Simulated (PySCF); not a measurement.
# C₄H₇Ga: NMR shifts at several levels of theory, part 2 of 2

PySCF 2.14.0. Atoms count from 0.

### 9 NMR shieldings: KT2/pcSseg-1

Job settings and geometry (Å):

```
{"job": {"kind": "nmr", "xc": "KT2", "basis": "pcSseg-1", "pop": false}, "charge": 0, "multiplicity": 1}
C     -2.602437    -0.506750     0.325953
C     -1.257500     0.007260     0.118699
C     -0.141314     0.451127    -0.060057
C      1.211053     0.929371    -0.250410
Ga     2.613243    -0.350140     0.345857
H     -3.229562    -0.361228    -0.568172
H     -2.594244    -1.584627     0.555074
H     -3.098993     0.006243     1.164991
H      1.415268     1.161886    -1.311530
H      1.388005     1.874463     0.295383
H      4.119948     0.061194     0.133794
H      2.216440    -1.717130     1.006229
```

Level: GIAO KT2/pcSseg-1 NMR shielding, non-relativistic, gas phase.

Standard output:

```text
coarse grid: 45440 points
cycle   1  E = -2092.0243631817  dE = -1.933e-01  |g| = 8.319e-01  |ddm| = 3.687e+00
cycle   2  E = -2091.8718153562  dE =  1.525e-01  |g| = 1.197e+00  |ddm| = 1.913e+00
cycle   3  E = -2092.1283465578  dE = -2.565e-01  |g| = 1.182e-01  |ddm| = 1.358e+00
cycle   4  E = -2092.1313619042  dE = -3.015e-03  |g| = 5.819e-02  |ddm| = 2.024e-01
cycle   5  E = -2092.1318332774  dE = -4.714e-04  |g| = 4.235e-02  |ddm| = 7.725e-02
cycle   6  E = -2092.1322908709  dE = -4.576e-04  |g| = 9.533e-03  |ddm| = 3.889e-02
cycle   7  E = -2092.1323129835  dE = -2.211e-05  |g| = 1.047e-03  |ddm| = 8.401e-03
cycle   8  E = -2092.1323132295  dE = -2.460e-07  |g| = 4.874e-04  |ddm| = 1.489e-03
final grid: 95728 points
cycle   9  E = -2092.1323106590  dE =  7.190e-08  |g| = 7.794e-04  |ddm| = 2.283e-03
cycle  10  E = -2092.1323104358  dE =  2.232e-07  |g| = 1.236e-03  |ddm| = 1.724e-03
cycle  11  E = -2092.1323108028  dE = -3.670e-07  |g| = 1.223e-04  |ddm| = 1.074e-03
cycle  12  E = -2092.1323108066  dE = -3.808e-09  |g| = 3.105e-05  |ddm| = 1.152e-04
cycle  13  E = -2092.1323108068  dE = -2.674e-10  |g| = 4.003e-06  |ddm| = 3.064e-05
converged SCF energy = -2092.1323108068

GIAO shielding tensors (ppm)
atom      isotropic    diamagn.    paramagn.     s11        s22        s33       span
  0 C      177.086     255.797     -78.711    167.963    168.739    194.558     26.595
  1 C      112.351     264.839    -152.487     29.629     43.813    263.612    233.983
  2 C      107.748     257.780    -150.032     16.795     33.585    272.863    256.067
  3 C      167.573     260.982     -93.409    147.877    173.777    181.065     33.188
  4 Ga    1048.436    2641.326   -1592.890    787.711    970.811   1386.786    599.075
  5 H       29.224      28.315       0.909     24.219     27.476     35.978     11.759
  6 H       29.172      30.010      -0.838     24.029     27.763     35.722     11.693
  7 H       29.227      28.174       1.053     24.344     27.481     35.858     11.514
  8 H       29.099      29.985      -0.886     23.665     28.725     34.906     11.241
  9 H       29.174      29.373      -0.199     23.742     28.765     35.014     11.272
 10 H       24.505      27.168      -2.664     19.239     21.027     33.248     14.009
 11 H       24.548      27.679      -3.131     19.973     21.402     32.270     12.298
```

Wall time 16 s (1 thread of Arm Neoverse V2, shared host); peak memory 0.74 GiB.

In short: δ C2 75.5, C1 70.9, C3 15.6, C0 6.1, H10 6.65, H8 2.04 ppm (means over like atoms).

### 10 Shielding tensors: KT3/pcSseg-1

Settings changed since step 9:

```diff
@@ -1,2 +1,2 @@
-{"job": {"kind": "nmr", "xc": "KT2", "basis": "pcSseg-1", "pop": false}, "charge": 0, "multiplicity": 1}
+{"job": {"kind": "nmr", "xc": "KT3", "basis": "pcSseg-1", "pop": false}, "charge": 0, "multiplicity": 1}
 C     -2.602437    -0.506750     0.325953
```

Method: GIAO KT3/pcSseg-1 NMR shielding, non-relativistic, gas phase.

Standard output:

```text
coarse grid: 45440 points
cycle   1  E = -2091.2891270571  dE = -2.134e-01  |g| = 7.898e-01  |ddm| = 3.662e+00
cycle   2  E = -2091.1650906774  dE =  1.240e-01  |g| = 1.098e+00  |ddm| = 1.924e+00
cycle   3  E = -2091.3930874065  dE = -2.280e-01  |g| = 1.148e-01  |ddm| = 1.332e+00
cycle   4  E = -2091.3951099266  dE = -2.023e-03  |g| = 6.658e-02  |ddm| = 1.685e-01
cycle   5  E = -2091.3959260080  dE = -8.161e-04  |g| = 3.949e-02  |ddm| = 8.285e-02
cycle   6  E = -2091.3963194139  dE = -3.934e-04  |g| = 7.728e-03  |ddm| = 3.410e-02
cycle   7  E = -2091.3963346494  dE = -1.524e-05  |g| = 9.420e-04  |ddm| = 7.972e-03
cycle   8  E = -2091.3963348475  dE = -1.982e-07  |g| = 4.360e-04  |ddm| = 1.267e-03
final grid: 95728 points
cycle   9  E = -2091.3963286752  dE =  5.972e-08  |g| = 7.515e-04  |ddm| = 3.001e-03
cycle  10  E = -2091.3963284788  dE =  1.964e-07  |g| = 1.162e-03  |ddm| = 1.652e-03
cycle  11  E = -2091.3963288084  dE = -3.295e-07  |g| = 1.433e-04  |ddm| = 1.035e-03
cycle  12  E = -2091.3963288137  dE = -5.344e-09  |g| = 2.904e-05  |ddm| = 1.279e-04
cycle  13  E = -2091.3963288139  dE = -2.237e-10  |g| = 3.516e-06  |ddm| = 2.969e-05
converged SCF energy = -2091.3963288139

GIAO shielding tensors (ppm)
atom      isotropic    diamagn.    paramagn.     s11        s22        s33       span
  0 C      175.267     254.955     -79.688    166.161    166.964    192.677     26.516
  1 C      113.040     263.794    -150.755     30.580     44.308    264.231    233.651
  2 C      108.473     257.061    -148.588     18.652     34.441    272.328    253.676
  3 C      168.661     258.915     -90.254    151.198    172.506    182.280     31.082
  4 Ga    1117.465    2641.243   -1523.778    898.504   1063.416   1390.476    491.972
  5 H       29.364      28.594       0.770     24.480     27.642     35.970     11.490
  6 H       29.319      30.262      -0.943     24.293     27.935     35.729     11.436
  7 H       29.370      28.463       0.907     24.608     27.648     35.854     11.246
  8 H       29.392      30.175      -0.783     24.039     28.935     35.201     11.162
  9 H       29.460      29.623      -0.163     24.111     28.971     35.298     11.186
 10 H       25.134      27.551      -2.417     19.825     21.463     34.114     14.289
 11 H       25.160      28.073      -2.913     20.602     21.753     33.125     12.523
```

Wall time 16 s (1 thread of Arm Neoverse V2, shared host); peak memory 0.74 GiB.

In short: δ C2 73.8, C1 69.3, C3 13.6, C0 7.0, H10 6.17, H5 1.97 ppm (means over like atoms).

### 11 Shielding tensors: B97-D/pcSseg-1

Settings changed since step 10:

```diff
@@ -1,2 +1,2 @@
-{"job": {"kind": "nmr", "xc": "KT3", "basis": "pcSseg-1", "pop": false}, "charge": 0, "multiplicity": 1}
+{"job": {"kind": "nmr", "xc": "B97-D", "basis": "pcSseg-1", "pop": false}, "charge": 0, "multiplicity": 1}
 C     -2.602437    -0.506750     0.325953
```

Level: GIAO B97-D/pcSseg-1 NMR shielding, non-relativistic, gas phase.

Standard output:

```text
coarse grid: 45440 points
cycle   1  E = -2081.9004092617  dE = -2.174e-01  |g| = 1.009e+00  |ddm| = 3.777e+00
cycle   2  E = -2081.7001854653  dE =  2.002e-01  |g| = 1.433e+00  |ddm| = 2.059e+00
cycle   3  E = -2082.0274090053  dE = -3.272e-01  |g| = 1.400e-01  |ddm| = 1.500e+00
cycle   4  E = -2082.0319397428  dE = -4.531e-03  |g| = 6.055e-02  |ddm| = 2.492e-01
cycle   5  E = -2082.0324436198  dE = -5.039e-04  |g| = 4.541e-02  |ddm| = 8.034e-02
cycle   6  E = -2082.0329361537  dE = -4.925e-04  |g| = 1.430e-02  |ddm| = 4.253e-02
cycle   7  E = -2082.0329839347  dE = -4.778e-05  |g| = 1.538e-03  |ddm| = 1.185e-02
cycle   8  E = -2082.0329844694  dE = -5.347e-07  |g| = 6.507e-04  |ddm| = 1.965e-03
final grid: 95728 points
cycle   9  E = -2082.0329779802  dE =  1.074e-07  |g| = 1.058e-03  |ddm| = 3.572e-03
cycle  10  E = -2082.0329775975  dE =  3.828e-07  |g| = 1.646e-03  |ddm| = 2.194e-03
cycle  11  E = -2082.0329782487  dE = -6.512e-07  |g| = 1.265e-04  |ddm| = 1.340e-03
cycle  12  E = -2082.0329782523  dE = -3.592e-09  |g| = 4.687e-05  |ddm| = 1.244e-04
cycle  13  E = -2082.0329782529  dE = -5.821e-10  |g| = 7.252e-06  |ddm| = 4.234e-05
converged SCF energy = -2082.0329782529

GIAO shielding tensors (ppm)
atom      isotropic    diamagn.    paramagn.     s11        s22        s33       span
  0 C      172.933     253.086     -80.152    164.239    164.984    189.576     25.337
  1 C      106.322     266.145    -159.823     20.903     35.138    262.926    242.022
  2 C      101.972     259.437    -157.464      8.794     25.267    271.856    263.063
  3 C      164.305     257.863     -93.558    145.414    169.339    178.161     32.746
  4 Ga    1023.283    2639.041   -1615.758    765.026    961.218   1343.604    578.578
  5 H       29.486      28.319       1.168     24.651     27.798     36.010     11.359
  6 H       29.433      29.942      -0.509     24.457     28.089     35.753     11.296
  7 H       29.490      28.197       1.293     24.775     27.802     35.893     11.118
  8 H       29.461      29.835      -0.374     24.178     29.118     35.087     10.910
  9 H       29.531      29.257       0.274     24.251     29.153     35.191     10.940
 10 H       24.847      27.405      -2.558     19.498     21.272     33.770     14.273
 11 H       24.882      28.013      -3.131     20.261     21.612     32.774     12.513
```

Run time: 16 s. Hardware: 1 thread of Arm Neoverse V2, shared host; peak memory 0.74 GiB.

In short: δ C2 77.2, C1 72.8, C3 14.9, C0 6.2, H10 6.55, H5 1.94 ppm (means over like atoms).

### 12 Nuclear shieldings: B3LYP/pcSseg-1

Settings changed since step 11:

```diff
@@ -1,2 +1,2 @@
-{"job": {"kind": "nmr", "xc": "B97-D", "basis": "pcSseg-1", "pop": false}, "charge": 0, "multiplicity": 1}
+{"job": {"kind": "nmr", "xc": "B3LYP", "basis": "pcSseg-1", "pop": false}, "charge": 0, "multiplicity": 1}
 C     -2.602437    -0.506750     0.325953
```

Method: GIAO B3LYP/pcSseg-1 NMR shielding, non-relativistic, gas phase.

Standard output:

```text
coarse grid: 45440 points
cycle   1  E = -2081.1364364716  dE = -1.588e-01  |g| = 1.091e+00  |ddm| = 3.733e+00
cycle   2  E = -2081.0624032023  dE =  7.403e-02  |g| = 1.311e+00  |ddm| = 1.610e+00
cycle   3  E = -2081.2552011451  dE = -1.928e-01  |g| = 8.614e-02  |ddm| = 9.542e-01
cycle   4  E = -2081.2557712906  dE = -5.701e-04  |g| = 4.428e-02  |ddm| = 8.173e-02
cycle   5  E = -2081.2561935667  dE = -4.223e-04  |g| = 1.914e-02  |ddm| = 4.661e-02
cycle   6  E = -2081.2562789394  dE = -8.537e-05  |g| = 4.137e-03  |ddm| = 1.547e-02
cycle   7  E = -2081.2562830712  dE = -4.132e-06  |g| = 5.274e-04  |ddm| = 4.186e-03
final grid: 95728 points
cycle   8  E = -2081.2562866797  dE =  3.451e-08  |g| = 6.738e-04  |ddm| = 2.020e-03
cycle   9  E = -2081.2562865147  dE =  1.650e-07  |g| = 1.070e-03  |ddm| = 1.303e-03
cycle  10  E = -2081.2562867756  dE = -2.609e-07  |g| = 2.413e-04  |ddm| = 8.486e-04
cycle  11  E = -2081.2562867905  dE = -1.485e-08  |g| = 1.458e-05  |ddm| = 1.850e-04
cycle  12  E = -2081.2562867905  dE = -5.411e-11  |g| = 2.728e-06  |ddm| = 1.740e-05
converged SCF energy = -2081.2562867905

GIAO shielding tensors (ppm)
atom      isotropic    diamagn.    paramagn.     s11        s22        s33       span
  0 C      174.346     252.080     -77.735    166.173    166.817    190.047     23.874
  1 C      102.486     266.757    -164.271     13.372     28.431    265.656    252.285
  2 C       97.373     260.168    -162.795      0.156     17.714    274.249    274.093
  3 C      166.324     256.969     -90.645    146.188    173.400    179.384     33.196
  4 Ga    1046.297    2636.670   -1590.373    796.635    978.250   1364.006    567.371
  5 H       29.513      28.082       1.431     24.565     27.786     36.189     11.625
  6 H       29.463      29.693      -0.230     24.383     28.085     35.921     11.538
  7 H       29.517      27.966       1.551     24.688     27.790     36.072     11.384
  8 H       29.603      29.754      -0.151     24.196     29.159     35.454     11.258
  9 H       29.676      29.193       0.483     24.272     29.196     35.559     11.286
 10 H       24.996      27.375      -2.379     19.665     21.291     34.034     14.369
 11 H       24.986      27.972      -2.986     20.448     21.531     32.979     12.532
```

It took 12 s on 1 thread of Arm Neoverse V2, shared host; peak memory 0.87 GiB.

Key values: δ C2 81.9, C1 76.7, C3 12.9, C0 4.9, H10 6.39, H5 1.89 ppm (means over like atoms).

### 13 Comparing the runs: NMR shifts

Shifts (ppm) of some atoms, chosen among heavy atoms and hydrogens apart, means over like atoms, with basis size and wall time:

```csv
run,C2,C1,C0,C3,H10,H8,Ga4,functions,time
HF/pcSseg-1,84.5,78.4,3.5,0.8,5.37,1.22,470,144,6.7 s
LDA/pcSseg-1,85.5,81.4,3.3,18.3,7.24,2.08,792,144,14 s
PBE/pcSseg-1,80.9,76.6,5.4,15.8,6.72,1.95,682,144,17 s
BLYP/pcSseg-1,79.9,75.2,5.4,16.9,6.75,1.94,692,144,17 s
BP86/pcSseg-1,80.9,76.6,5.7,16.0,6.78,1.97,690,144,17 s
OPBE/pcSseg-1,78.2,74.3,7.0,12.4,6.22,1.84,574,144,16 s
KT2/pcSseg-1,75.5,70.9,6.1,15.6,6.65,2.04,665,144,16 s
KT3/pcSseg-1,73.8,69.3,7.0,13.6,6.17,1.89,584,144,16 s
B97-D/pcSseg-1,77.2,72.8,6.2,14.9,6.55,1.91,648,144,16 s
B3LYP/pcSseg-1,81.9,76.7,4.9,12.9,6.39,1.74,645,144,12 s
```

### 14 What came out

What follows sums up all 2 parts.

| quantity | value |
| --- | --- |
| point group | C1 |
| rotational constants (main isotopes) | 12.00, 1.07, 1.00 GHz |
| 13C shifts against TMS (HF/pcSseg-1) | 84.5, 78.4, 3.5, 0.8 ppm |
| 1H shifts against TMS (HF/pcSseg-1, means over atoms taken as alike) | 5.37, 1.85, 1.22 ppm |
| 71Ga shifts against GaH4- (HF/pcSseg-1) | 470 ppm |
| range of the shift of Ga4 | 470 to 792 ppm |

In words: Single values in the summary come from the first run of each kind that ended normally (HF/pcSseg-1), which need not be the best level. Relaxing lowered the energy by 0.216 eV in 5 steps; the close pair that moved most is C2–C3, from 1.498 to 1.447 Å. No frequency check was run at this level, so the end point may be a saddle. At HF/pcSseg-1: Shielding is most anisotropic at Ga4 (span 296 ppm, paramagnetic term -1266 ppm). In ppm, Ga4 moves most: its shift spreads over 322 ppm, from 470 (HF/pcSseg-1) to 792 (LDA/pcSseg-1). Spin-orbit coupling is left out, which matters for shieldings and couplings at and beside the heavy atoms.
